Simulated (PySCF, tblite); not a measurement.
**C₅H₁₂B₂O: geometry, infrared bands and NMR shifts**

Wanted: the infrared bands and NMR shifts of C₅H₁₂B₂O (`BOB/C=C\CCC`), by calculation.

The runs use tblite 0.8.0 and PySCF 2.14.0, with density-fitted response routines of our own; the level of theory stands in each step. All values are computed, except where a source is named. Atoms are numbered from 0 throughout.

## Step 1: The starting structure

20 atoms, charge 0, multiplicity 1; geometry from: force field or distance geometry start.

Bonds of the start (Å): B0–O1 1.49, O1–B2 1.46, B2–C3 1.55, C3–C4 1.32, C4–C5 1.47, C5–C6 1.53, C6–C7 1.49, B0–H8 1.20, B0–H9 1.20, B2–H10 1.18, C3–H11 1.10, C4–H12 1.10, C5–H13 1.11, C5–H14 1.11, C6–H15 1.11, C6–H16 1.09, C7–H17 1.09, C7–H18 1.11, C7–H19 1.11.

## Step 2: Relaxing the molecule with GFN2-xTB

The job: settings as JSON, then the geometry in Å.

```
{"job": {"kind": "relax", "xc": "GFN2-xTB", "basis": "xTB"}, "charge": 0, "multiplicity": 1}
B      3.584600     1.085500    -0.136400
O      2.110900     0.864900    -0.105800
B      1.873800    -0.266400    -1.001100
C      1.092100    -1.546000    -0.594500
C     -0.034600    -1.467300     0.080200
C     -0.703500    -0.222800     0.488100
C     -2.074500    -0.214300    -0.180600
C     -2.863400     1.004400     0.166600
H      3.965400     1.729900    -1.071900
H      4.138600     1.356000     0.891700
H      2.672600    -0.428600    -1.857100
H      1.476900    -2.543900    -0.834300
H     -0.535700    -2.408200     0.349800
H     -0.871500    -0.161700     1.583100
H     -0.206300     0.717900     0.169000
H     -1.848400    -0.247700    -1.267900
H     -2.628500    -1.130000     0.043700
H     -2.158500     1.766600     0.502800
H     -3.509300     0.766300     1.039100
H     -3.485700     1.356200    -0.677200
```

Started as:

```sh
$ OMP_NUM_THREADS=1 python probes_run.py task.json out
```

The driver reads the jobs from task.json and runs them one after another.

Standard output:

```text
step      E/eV     max force
  0    -635.31950    3.879
  1    -635.83950    2.646
  2    -636.21177    2.647
  3    -636.38025    1.317
  4    -636.50398    0.622
  5    -636.53518    0.470
  6    -636.56037    0.432
  7    -636.58397    0.501
  8    -636.60948    0.483
  9    -636.63454    0.452
 10    -636.66350    0.367
 11    -636.69208    0.386
 12    -636.71618    0.484
 13    -636.74133    0.510
 14    -636.76465    0.374
 15    -636.77996    0.263
 16    -636.78970    0.176
 17    -636.79520    0.254
 18    -636.79957    0.171
 19    -636.80332    0.180
 20    -636.80763    0.209
 21    -636.81345    0.248
 22    -636.81979    0.272
 23    -636.82580    0.181
 24    -636.83146    0.172
 25    -636.83725    0.188
 26    -636.84389    0.215
 27    -636.85239    0.266
 28    -636.86205    0.306
 29    -636.87353    0.313
 30    -636.88581    0.301
 31    -636.90657    0.468
 32    -636.93125    0.471
 33    -636.96467    0.509
 34    -636.99034    0.582
 35    -637.01444    0.866
 36    -637.07763    0.479
 37    -637.11779    0.510
 38    -637.16152    0.517
 39    -637.18539    0.492
 40    -637.20629    0.459
 41    -637.22056    0.399
 42    -637.23432    0.434
 43    -637.24308    0.219
 44    -637.25042    0.201
 45    -637.25894    0.187
 46    -637.26374    0.158
 47    -637.26754    0.116
 48    -637.27037    0.138
 49    -637.27452    0.145
 50    -637.27928    0.199
 51    -637.28360    0.153
 52    -637.28707    0.141
 53    -637.29106    0.169
 54    -637.29675    0.192
 55    -637.30357    0.198
 56    -637.30965    0.168
 57    -637.31473    0.160
 58    -637.31994    0.183
 59    -637.32598    0.273
 60    -637.33256    0.218
 61    -637.33768    0.198
 62    -637.34122    0.135
 63    -637.34395    0.103
 64    -637.34661    0.154
 65    -637.34840    0.092
 66    -637.35005    0.102
 67    -637.35173    0.106
 68    -637.35384    0.123
 69    -637.35611    0.122
 70    -637.35839    0.090
 71    -637.36063    0.103
 72    -637.36276    0.090
 73    -637.36463    0.080
 74    -637.36632    0.080
 75    -637.36787    0.096
 76    -637.36923    0.088
 77    -637.37029    0.068
 78    -637.37109    0.070
 79    -637.37176    0.067
 80    -637.37238    0.065
 81    -637.37292    0.055
 82    -637.37341    0.052
 83    -637.37389    0.060
 84    -637.37440    0.046
 85    -637.37490    0.048
 86    -637.37540    0.051
 87    -637.37592    0.057
 88    -637.37649    0.056
 89    -637.37700    0.050
 90    -637.37737    0.048
 91    -637.37766    0.041
 92    -637.37792    0.039
 93    -637.37813    0.027
 94    -637.37826    0.028
 95    -637.37836    0.029
 96    -637.37851    0.031
 97    -637.37879    0.044
 98    -637.37930    0.052
 99    -637.38006    0.049
100    -637.38096    0.058
101    -637.38175    0.065
102    -637.38247    0.058
103    -637.38327    0.054
104    -637.38412    0.050
105    -637.38487    0.059
106    -637.38545    0.064
107    -637.38583    0.065
108    -637.38613    0.035
109    -637.38639    0.030
110    -637.38658    0.029
111    -637.38676    0.031
112    -637.38696    0.034
113    -637.38718    0.033
114    -637.38741    0.042
115    -637.38768    0.039
116    -637.38792    0.034
117    -637.38811    0.035
118    -637.38829    0.033
119    -637.38851    0.041
120    -637.38878    0.048
121    -637.38898    0.040
122    -637.38910    0.027
123    -637.38919    0.024
124    -637.38929    0.021
125    -637.38940    0.024
126    -637.38950    0.024
127    -637.38958    0.020
128    -637.38964    0.017
129    -637.38970    0.011
130    -637.38974    0.011
131    -637.38976    0.010
```

Along the way: (not every step is listed)

| step | energy from step 0 (eV) | largest force (eV/Å) |
| --- | --- | --- |
| 0 | 0.0000 | 3.8791 |
| 1 | -0.5200 | 2.6464 |
| 2 | -0.8923 | 2.6473 |
| 3 | -1.0608 | 1.3168 |
| 4 | -1.1845 | 0.6219 |
| 5 | -1.2157 | 0.4695 |
| 6 | -1.2409 | 0.4319 |
| 7 | -1.2645 | 0.5011 |
| 8 | -1.2900 | 0.4828 |
| 19 | -1.4838 | 0.1801 |
| 30 | -1.5663 | 0.3010 |
| 41 | -1.9011 | 0.3989 |
| 52 | -1.9676 | 0.1414 |
| 63 | -2.0245 | 0.1031 |
| 74 | -2.0468 | 0.0805 |
| 85 | -2.0554 | 0.0484 |
| 96 | -2.0590 | 0.0307 |
| 107 | -2.0663 | 0.0649 |
| 118 | -2.0688 | 0.0334 |
| 126 | -2.0700 | 0.0244 |
| 127 | -2.0701 | 0.0195 |
| 128 | -2.0701 | 0.0170 |
| 129 | -2.0702 | 0.0107 |
| 130 | -2.0702 | 0.0107 |
| 131 | -2.0703 | 0.0099 |

Distances of close pairs at the start and the end, largest changes first:

```csv
bond,before (Å),after (Å),change (Å)
B0–O1,1.490,1.294,-0.196
O1–B2,1.462,1.304,-0.158
C6–C7,1.493,1.523,+0.031
C4–C5,1.471,1.494,+0.023
C7–H18,1.111,1.088,-0.023
C5–H14,1.111,1.089,-0.022
C6–H15,1.111,1.092,-0.019
C7–H19,1.106,1.088,-0.018
```

The end geometry stands in the next job.

## Step 3: Vibrational analysis with GFN2-xTB

The job: settings as JSON, then the geometry in Å.

```
{"job": {"kind": "ir", "xc": "GFN2-xTB", "basis": "xTB"}, "charge": 0, "multiplicity": 1}
B      2.758252     1.460572     0.114811
O      2.469698     0.357329    -0.497187
B      2.213438    -0.763522    -1.112644
C      1.175548    -1.821252    -0.589634
C      0.031582    -1.618261     0.062104
C     -0.553729    -0.291439     0.421200
C     -1.924835    -0.097774    -0.236223
C     -2.544284     1.242309     0.139450
H      2.167280     2.449892    -0.151144
H      3.610002     1.470772     0.933426
H      2.820083    -1.005230    -2.101136
H      1.424166    -2.853910    -0.814957
H     -0.588452    -2.464398     0.345207
H     -0.675557    -0.241455     1.508195
H      0.110858     0.514370     0.114716
H     -1.808314    -0.155759    -1.320913
H     -2.592961    -0.906424     0.069840
H     -1.900834     2.061835    -0.173850
H     -2.684039     1.310024     1.216491
H     -3.513049     1.362998    -0.340483
```

Standard output:

```text
mode    cm-1     km/mol
  1      32.5      0.01
  2      39.8      0.33
  3      71.2      0.06
  4     120.5      0.41
  5     163.7      0.99
  6     199.9      1.26
  7     217.7      0.21
  8     234.9      0.01
  9     305.4      0.38
 10     379.7      0.37
 11     401.3      0.57
 12     470.1      1.75
 13     642.0      9.18
 14     720.4     10.06
 15     787.3     17.43
 16     800.4     67.17
 17     832.2     40.33
 18     882.1     96.90
 19     906.9      3.61
 20     938.6     15.56
 21     950.3     45.74
 22     966.3      3.06
 23     993.4      1.38
 24    1038.6     10.14
 25    1091.2      0.22
 26    1101.7      8.67
 27    1116.3      3.22
 28    1160.0    140.87
 29    1224.5      2.69
 30    1248.3      5.07
 31    1266.5     10.03
 32    1276.0      1.06
 33    1284.4      0.47
 34    1349.1      2.19
 35    1369.8      3.69
 36    1415.7      1.39
 37    1472.3      1.55
 38    1497.0      0.47
 39    1503.6      2.39
 40    1506.1      1.38
 41    1610.7    274.67
 42    1677.8     66.33
 43    2499.4    215.64
 44    2517.4    160.21
 45    2530.6    191.21
 46    2938.8     26.31
 47    2966.3     43.45
 48    2981.1     32.71
 49    2997.3     38.74
 50    3020.2     75.81
 51    3028.5     43.67
 52    3029.7     31.81
 53    3036.0     26.15
 54    3037.7     89.61
```

The strongest bands and the atoms that carry them (share of the mass-weighted mode):

| cm⁻¹ | km/mol | atoms |
| --- | --- | --- |
| 882 | 96.9 | H8 36 %, H9 35 %, B0 26 % |
| 1160 | 140.9 | H10 25 %, H8 20 %, B2 20 %, H9 19 % |
| 1611 | 274.7 | O1 55 %, B0 22 %, B2 18 % |
| 2499 | 215.6 | H10 91 % |
| 2517 | 160.2 | H8 91 % |
| 2531 | 191.2 | H9 91 % |
| 3020 | 75.8 | H11 76 %, H12 11 % |
| 3038 | 89.6 | H14 67 %, H17 18 % |

## Step 4: Shielding tensors: PBE0/pcSseg-1

The job, as its differences from that of step 3:

```diff
@@ -1,2 +1,2 @@
-{"job": {"kind": "ir", "xc": "GFN2-xTB", "basis": "xTB"}, "charge": 0, "multiplicity": 1}
+{"job": {"kind": "nmr", "xc": "PBE0", "basis": "pcSseg-1"}, "charge": 0, "multiplicity": 1}
 B      2.758252     1.460572     0.114811
```

With the program's defaults for keys left out, this is: GIAO PBE0/pcSseg-1 NMR shielding, non-relativistic, gas phase.

Standard output:

```text
coarse grid: 16128 points
cycle   1  E = -322.1348135335  dE =  8.359e-01  |g| = 6.641e-01  |ddm| = 3.762e+00
cycle   2  E = -322.0318211983  dE =  1.030e-01  |g| = 1.003e+00  |ddm| = 1.063e+00
cycle   3  E = -322.2242501338  dE = -1.924e-01  |g| = 1.309e-01  |ddm| = 6.623e-01
cycle   4  E = -322.2276903333  dE = -3.440e-03  |g| = 3.460e-02  |ddm| = 1.101e-01
cycle   5  E = -322.2279858955  dE = -2.956e-04  |g| = 7.046e-03  |ddm| = 3.471e-02
cycle   6  E = -322.2279938955  dE = -8.000e-06  |g| = 4.717e-03  |ddm| = 9.962e-03
cycle   7  E = -322.2279994960  dE = -5.600e-06  |g| = 6.079e-04  |ddm| = 3.831e-03
final grid: 154128 points
cycle   8  E = -322.2866280465  dE = -6.184e-05  |g| = 1.121e-02  |ddm| = 3.138e-02
cycle   9  E = -322.2866079596  dE =  2.009e-05  |g| = 1.556e-02  |ddm| = 1.724e-02
cycle  10  E = -322.2866559056  dE = -4.795e-05  |g| = 1.922e-03  |ddm| = 9.608e-03
cycle  11  E = -322.2866567055  dE = -7.999e-07  |g| = 3.094e-04  |ddm| = 1.649e-03
cycle  12  E = -322.2866567238  dE = -1.828e-08  |g| = 9.535e-05  |ddm| = 2.682e-04
cycle  13  E = -322.2866567251  dE = -1.372e-09  |g| = 5.709e-05  |ddm| = 1.082e-04
cycle  14  E = -322.2866567260  dE = -8.562e-10  |g| = 1.018e-05  |ddm| = 5.367e-05
converged SCF energy = -322.2866567260

GIAO shielding tensors (ppm)
atom      isotropic    diamagn.    paramagn.     s11        s22        s33       span
  0 B       59.842     196.804    -136.962     13.622     53.880    112.025     98.404
  1 O       13.332     389.616    -376.284   -139.156     52.245    126.907    266.063
  2 B       63.709     194.399    -130.690     22.217     61.814    107.097     84.880
  3 C       51.891     258.156    -206.265    -59.856     56.913    158.616    218.471
  4 C       23.933     257.432    -233.500    -96.873     21.621    147.049    243.922
  5 C      146.512     252.269    -105.757    125.725    150.010    163.801     38.075
  6 C      158.046     249.421     -91.375    147.450    155.905    170.782     23.332
  7 C      169.886     246.472     -76.586    159.339    163.255    187.062     27.723
  8 H       26.112      31.785      -5.673     25.286     25.510     27.539      2.253
  9 H       26.157      29.239      -3.082     25.415     26.077     26.981      1.566
 10 H       26.189      27.975      -1.786     24.426     26.011     28.129      3.703
 11 H       25.642      30.113      -4.471     23.095     25.352     28.480      5.385
 12 H       24.962      32.321      -7.359     22.487     23.794     28.604      6.117
 13 H       29.789      34.125      -4.336     26.497     28.974     33.896      7.398
 14 H       28.990      37.467      -8.477     23.407     28.239     35.324     11.917
 15 H       30.496      32.782      -2.286     26.334     30.086     35.069      8.734
 16 H       30.226      31.855      -1.629     25.750     29.528     35.400      9.650
 17 H       30.711      30.968      -0.258     26.382     29.436     36.315      9.933
 18 H       30.784      29.844       0.940     26.988     28.684     36.680      9.692
 19 H       30.407      27.699       2.708     25.857     27.648     37.716     11.859
```

Run time: 59 s. Hardware: 1 thread of Arm Neoverse N1, shared host; peak memory 0.79 GiB.

Shifts follow as δ = σ(reference) − σ, with reference shieldings (ppm) from runs at the same level and on the same kind of geometry: 1H TMS 31.72, 13C TMS 186.9, 17O H2O 336.1, 11B BF3·OEt2 100.1. The references are single molecules in the gas phase, so shifts against H2O, NH3, PH3, H3PO4 or CFCl3 are not on the usual liquid scales and can be off by tens of ppm. Atoms listed in one row are averaged.

```csv
atoms,environment,σ (ppm),δ (ppm),δ scaled to CDCl3
C4,alkene CH,23.9,163.0,157.2
C3,alkene CH,51.9,135.0,129.9
C5,allylic sp3 CH2,146.5,40.4,37.5
C6,sp3 CH2,158.0,28.9,26.3
C7,methyl carbon,169.9,17.0,14.7
H12,hydrogen on an alkene CH,24.96,6.75,6.47
H11,hydrogen on an alkene CH,25.64,6.07,5.83
"H8, H9",hydrogen on a boron bonded to O,26.13,5.58,–
H10,"hydrogen on a boron bonded to C, O",26.19,5.53,–
"H13, H14",hydrogen on an allylic sp3 CH2,29.39,2.33,2.30
"H15, H16",hydrogen on an sp3 CH2,30.36,1.36,1.38
"H17, H18, H19",hydrogen on a methyl carbon,30.63,1.08,1.13
B0,"boron bonded to O, 2 H",59.8,40.2,–
B2,"boron bonded to C, O, H",63.7,36.4,–
O1,oxygen bonded to 2 B,13.3,322.7,–
```

The scaled column applies a straight-line fit of computed shieldings to shifts measured in CDCl3 (root-mean-square error 0.16 ppm for H, 1.9 ppm for C).

The run also stored atomic charges by several schemes (e):

| atoms | Mulliken | IAO | Hirshfeld | ESP fit |
| --- | --- | --- | --- | --- |
| B0 | 0.24 | 0.16 | 0.19 | 0.24 |
| O1 | -0.33 | -0.30 | -0.14 | -0.16 |
| B2 | 0.43 | 0.25 | 0.20 | 0.42 |
| C3 | -0.34 | -0.32 | -0.14 | -0.43 |
| C4 | -0.13 | -0.08 | -0.01 | -0.21 |
| C5 | -0.23 | -0.26 | -0.07 | 0.11 |
| C6 | -0.29 | -0.24 | -0.06 | 0.10 |
| C7 | -0.26 | -0.42 | -0.12 | -0.32 |

Mayer bond orders: B0–O1 1.22, O1–B2 1.15, B2–C3 1.00, C3–C4 1.91, C4–C5 1.05, C5–C6 1.02, C6–C7 1.06.

## Step 5: Results

| quantity | value |
| --- | --- |
| strongest single infrared mode (GFN2-xTB) | 1611 cm⁻¹, 275 km/mol |
| zero-point energy (GFN2-xTB) | 102.7 kcal/mol |
| 13C shifts against TMS (PBE0/pcSseg-1) | 163.0, 135.0, 40.4, 28.9, 17.0 ppm |
| 1H shifts against TMS (PBE0/pcSseg-1, means over atoms taken as alike) | 6.75, 6.07, 5.58, 5.53, 2.33, 1.36, 1.08 ppm |
| 11B shifts against BF3·OEt2 (PBE0/pcSseg-1) | 40.2, 36.4 ppm |
| 17O shifts against H2O (PBE0/pcSseg-1) | 322.7 ppm |

In words: The optimisation took 131 steps and gained 2.070 eV; among the close pairs (by a distance rule), B0–O1 changed most, from 1.490 to 1.294 Å. All 54 modes are real, so the xTB geometry is a minimum. The strongest single mode, at 1611 cm⁻¹, moves mainly O1. GFN2-xTB is a fitted tight-binding method: band positions and strengths are rough. Its intensities can rank the bands wrongly. At PBE0/pcSseg-1: The widest tensor belongs to O1: span 266 ppm, with a paramagnetic part of -376 ppm.
